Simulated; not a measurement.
# C2H2F2: atomisation energy

How much energy holds C2H2F2 together? Wanted for C2H2F2: an atomisation energy. SMILES: C=C(F)F.

Computed with the Python package of the program. Level of theory: B3LYP/cc-pVTZ.

## Step 1: Starting point

Bond lengths: C1–C2 1.287 Å, C2–F3 1.351 Å, C2–F4 1.388 Å, C1–H5 1.086 Å, C1–H6 1.158 Å. Angles: C1–C2–F3 121.0°, C1–C2–F4 116.9°, F3–C2–F4 122.0°, C2–C1–H5 125.7°, C2–C1–H6 119.5°, H5–C1–H6 114.7°.

The script reads c2h2f2.xyz:

```xyz
6

C    -0.07690    0.41660   -0.50830
C     0.09270   -0.42260    0.45250
F    -0.55440   -0.27460    1.62880
F     1.01220   -1.44130    0.24210
H     0.36810    0.34800   -1.49660
H    -0.79970    1.30990   -0.36480
```

## Step 2: The script

File c2h2f2.py:

```python
"""Energy to split C2H2F2 into its atoms."""

from collections import Counter

import dft as az

BASIS = "cc-pVTZ"
FUNCTIONAL = "B3LYP"


def energy_of(molecule, charge=0, unpaired=0):
    calc = molecule.calculation().basis(gaussian=BASIS).functional(FUNCTIONAL)
    if charge:
        calc = calc.charge(charge)
    if unpaired:
        calc = calc.spin("collinear", total=unpaired)
    return calc.run(threads=1).report["free_energy_ev"]

mol = az.Crystal.molecule_from_extxyz("c2h2f2.xyz")

# unpaired electrons of the ground-state atoms
unpaired = {"C": 2, "F": 1, "H": 1}
counts = Counter(site.symbol for site in mol.cartesian_sites)
atom_energy = {s: energy_of(az.Crystal.molecule().atom(s, (0, 0, 0)), 0, unpaired[s]) for s in counts}
whole = energy_of(mol, 0, 0)
for s, e in atom_energy.items():
    print(f"{s:2s} x{counts[s]}  {e:14.5f} eV")
print(f"C2H2F2: {whole:.5f} eV")
split = sum(counts[s] * e for s, e in atom_energy.items()) - whole
print(f"atomisation energy (no zero-point term): {96.485332 * split:.1f} kJ/mol, {split / sum(counts.values()):.3f} eV an atom")
```

## Step 3: Launch

Command:

```
> python c2h2f2.py
```

Standard output:

```text
C  x2     -1030.18427 eV
F  x2     -2714.68582 eV
H  x2       -13.66437 eV
C2H2F2: -7541.88590 eV
atomisation energy (no zero-point term): 2394.5 kJ/mol, 4.136 eV an atom
```

Wall time 1.4 s (1 thread of AMD EPYC 9B45 (Zen 5), shared host); peak memory 0.28 GiB.

## Step 4: Run by run

One row for each of the 4 runs:

```csv
run,system,unpaired or total moment,energy (eV),<S²>,SCF cycles,CPU time (s)
1,C,2,-1030.1843,2.00,11,0.1
2,F,1,-2714.6858,0.75,12,0.08
3,H,1,-13.6644,0.75,8,0.03
4,C2H2F2,not set,-7541.8859,0.00,16,0.92
```

Totals carry meaning only in balanced differences at one level of theory.

## Step 5: What came out

| quantity | value |
| --- | --- |
| atomisation energy, no zero point | 2394.5 kJ/mol |
| runs compared | 4 |

In words: Zero-point motion and spin-orbit terms of the atoms are left out, and both would lower it. 2394.5 kJ/mol from the electronic energies, without the zero-point term. Caveats:
- The geometry is a force-field or estimated start, not a minimum of this method, and the basis set is short of its limit. All parts are taken at fixed geometry, without zero-point energy.
- b3lyp holds the VWN-RPA fit, as in Gaussian; the form of ORCA and Turbomole is b3lyp5.
